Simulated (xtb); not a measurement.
**C4H5BrSi (SMILES C#C[Si@@H]1C[C@@H]1Br): GFN1-xTB**

Aim: the vertical singlet–triplet gap of C4H5BrSi at GFN1-xTB, from 2 runs. 

The calculation is run with xtb 6.7.1.

12 further runs of the same task are left out: 12 set aside as unsound or not needed.

## (1) The molecule

C4H5BrSi has 11 atoms, charge 0, and is taken as a singlet. SMILES: `C#C[Si@@H]1C[C@@H]1Br`. The coordinates come from a GFN2-xTB relaxation.

Bond lengths: C1–C2 1.203 Å, C2–Si3 1.833 Å, Si3–C4 1.888 Å, Si3–C5 1.901 Å, C4–C5 1.530 Å, C5–Br6 1.949 Å, C1–H7 1.052 Å, Si3–H8 1.450 Å, C4–H9 1.082 Å, C4–H10 1.083 Å, C5–H11 1.083 Å. Some angles: C1–C2–Si3 178.8°, C2–Si3–C4 115.9°, C2–Si3–C5 115.5°, C4–Si3–C5 47.6°, Si3–C4–C5 66.6°, Si3–C5–C4 65.7°, Si3–C5–Br6 122.6°, C4–C5–Br6 116.7°, C2–C1–H7 179.7°, C2–Si3–H8 118.9°.

## (2) Energy and gradient at GFN1-xTB

The input, coord:

```
$coord
     -0.871050359885     -1.705723491871      5.135822072463  c
     -0.231756011924     -1.689093901974      2.953925391709  c
      0.690411439632     -1.618512631219     -0.383387636164  si
      1.667947866640      1.564957792848     -1.663658188337  c
     -1.020773360739      0.806988644260     -2.406887473152  c
     -3.749689062789      2.909365649690     -1.105225221249  br
     -1.440935067288     -1.720916889913      7.039607759456  h
      1.505752673363     -3.943253709734     -1.583325930779  h
      1.820184203240      3.139855545111     -0.368364313473  h
      2.986995598890      1.755064240985     -3.216351658636  h
     -1.357125713661      0.501268751818     -4.402154801838  h
$end
```

Started as:

```console
$ xtb coord --gfn 1 --grad | tee coord.out
```

Log:

```text
* xtb version 6.7.1
[...]
          :  # basis functions                  46          :
[...]
          :  # electrons                        32          :
[...]
          :  Hamiltonian                  GFN1-xTB          :
[...]
          :  net charge                          0          :
          :  unpaired electrons                  0          :
[...]
   *** convergence criteria satisfied after 11 iterations ***
[...]
         ::                     SUMMARY                     ::
         :::::::::::::::::::::::::::::::::::::::::::::::::::::
         :: total energy             -16.750051634098 Eh    ::
         :: gradient norm              0.053639196025 Eh/a0 ::
         :: HOMO-LUMO gap              3.021673368613 eV    ::
         ::.................................................::
         :: SCC energy               -16.998155975869 Eh    ::
         :: -> electrostatic           0.004957939218 Eh    ::
         :: repulsion energy           0.252951371404 Eh    ::
         :: dispersion energy         -0.004847029633 Eh    ::
         :: halogen bond corr.         0.000000000000 Eh    ::
         :: add. restraining           0.000000000000 Eh    ::
         :: total charge              -0.000000000000 e     ::
         :::::::::::::::::::::::::::::::::::::::::::::::::::::
[...]
        16        2.0000           -0.3770523             -10.2601 (HOMO)
        17                         -0.2660078              -7.2384 (LUMO)
[...]
     #   Z sym  total        # sym  WBO       # sym  WBO       # sym  WBO
 ---------------------------------------------------------------------------
     1   6 c    3.982 --     2 c    2.797     7 h    0.978     3 si   0.158
     2   6 c    3.953 --     1 c    2.797     3 si   1.071
     3  14 si   4.392 --     2 c    1.071     4 c    1.039     5 c    1.013
                             8 h    0.906     1 c    0.158
     4   6 c    3.951 --     3 si   1.039    10 h    0.949     9 h    0.946
                             5 c    0.927
     5   6 c    3.899 --     3 si   1.013    11 h    0.964     6 br   0.930
                             4 c    0.927
     6  35 br   1.078 --     5 c    0.930
     7   1 h    0.993 --     1 c    0.978
     8   1 h    0.998 --     3 si   0.906
     9   1 h    1.009 --     4 c    0.946
    10   1 h    1.003 --     4 c    0.949
[...]
          | TOTAL ENERGY              -16.750051634098 Eh   |
          | GRADIENT NORM               0.053639196025 Eh/α |
          | HOMO-LUMO GAP               3.021673368613 eV   |
           -------------------------------------------------
[...]
```

Standard error:

```text
normal termination of xtb
```

Run time: 0.046 s. Hardware: 1 thread of Intel Xeon Platinum 8488C (Sapphire Rapids), shared host.

## (3) The triplet

The input, .CHRG:

```
0
```

The input, .UHF:

```
2
```

The input, struc.xyz:

```xyz
11
C4H5BrSi
C     -0.460940    -0.902630     2.717760
C     -0.122640    -0.893830     1.563150
Si     0.365350    -0.856480    -0.202880
C      0.882640     0.828140    -0.880370
C     -0.540170     0.427040    -1.273670
Br    -1.984250     1.539570    -0.584860
H     -0.762510    -0.910670     3.725200
H      0.796810    -2.086680    -0.837860
H      0.963200     1.661540    -0.194930
H      1.580650     0.928740    -1.702020
H     -0.718160     0.265260    -2.329520
```

Started as:

```console
$ xtb --grad --gfn 1 -- struc.xyz | tee struc.out
```

Log:

```text
* xtb version 6.7.1
[...]
          :  # basis functions                  46          :
[...]
          :  # electrons                        32          :
[...]
          :  Hamiltonian                  GFN1-xTB          :
[...]
          :  net charge                          0          :
          :  unpaired electrons                  2          :
[...]
   *** convergence criteria satisfied after 19 iterations ***
[...]
         ::                     SUMMARY                     ::
         :::::::::::::::::::::::::::::::::::::::::::::::::::::
         :: total energy             -16.620272727594 Eh    ::
         :: gradient norm              0.137780514095 Eh/a0 ::
         :: HOMO-LUMO gap              0.241138754394 eV    ::
         ::.................................................::
         :: SCC energy               -16.868377069372 Eh    ::
         :: -> electrostatic           0.004863748696 Eh    ::
         :: repulsion energy           0.252951371410 Eh    ::
         :: dispersion energy         -0.004847029633 Eh    ::
         :: halogen bond corr.         0.000000000000 Eh    ::
         :: add. restraining           0.000000000000 Eh    ::
         :: total charge               0.000000000000 e     ::
         :::::::::::::::::::::::::::::::::::::::::::::::::::::
[...]
        17        0.9907           -0.2523702              -6.8673 (HOMO)
        18        0.0093           -0.2435085              -6.6262 (LUMO)
[...]
     #   Z sym  total        # sym  WBO       # sym  WBO       # sym  WBO
 ---------------------------------------------------------------------------
     1   6 C    3.914 --     2 C    2.552     7 H    0.981     3 Si   0.244
     2   6 C    3.965 --     1 C    2.552     3 Si   1.279
     3  14 Si   4.296 --     2 C    1.279     8 H    0.909     4 C    0.787
                             5 C    0.749     1 C    0.244     6 Br   0.228
     4   6 C    3.924 --     5 C    1.068    10 H    0.946     9 H    0.944
                             3 Si   0.787     6 Br   0.113
     5   6 C    3.829 --     4 C    1.068     6 Br   0.958    11 H    0.953
                             3 Si   0.749
     6  35 Br   1.454 --     5 C    0.958     3 Si   0.228     4 C    0.113
     7   1 H    0.995 --     1 C    0.981
     8   1 H    0.997 --     3 Si   0.909
     9   1 H    1.010 --     4 C    0.944
    10   1 H    1.001 --     4 C    0.946
[...]
          | TOTAL ENERGY              -16.620272727594 Eh   |
          | GRADIENT NORM               0.137780514095 Eh/α |
          | HOMO-LUMO GAP               0.241138754394 eV   |
           -------------------------------------------------
[...]
```

Standard error:

```text
normal termination of xtb
```

Wall time 0.055 s (1 thread of Intel Xeon Platinum 8488C (Sapphire Rapids), shared host).

## (4) Summary of results

At GFN1-xTB:

```
                                        quantity          value
                           singlet: total energy   -16.75005 Eh
                          singlet: dipole moment         2.76 D
                            singlet: HOMO energy      -10.26 eV
                            singlet: LUMO energy       -7.24 eV
                          singlet: HOMO–LUMO gap        3.02 eV
                      singlet: dispersion energy  -12.73 kJ/mol
               singlet: largest force on an atom     1.478 eV/Å
                           triplet: total energy   -16.62027 Eh
                          triplet: dipole moment         3.69 D
            triplet: HOMO energy (partly filled)       -6.87 eV
                            triplet: LUMO energy       -6.63 eV
                      triplet: dispersion energy  -12.73 kJ/mol
               triplet: largest force on an atom     4.936 eV/Å
vertical energy of the triplet above the singlet       3.531 eV
```

The method runs without spin polarisation, so open shells lack the exchange term that lowers high spin: such gaps come out too high and can have the wrong sign. The largest force (singlet) is 1.48 eV/Å: the shape isn't a stationary point for this species at this level. At this shape the triplet lies 3.53 eV (81 kcal/mol) above the singlet. Mulliken charges (triplet) run from -0.14 on C2 to +0.21 on Si3.
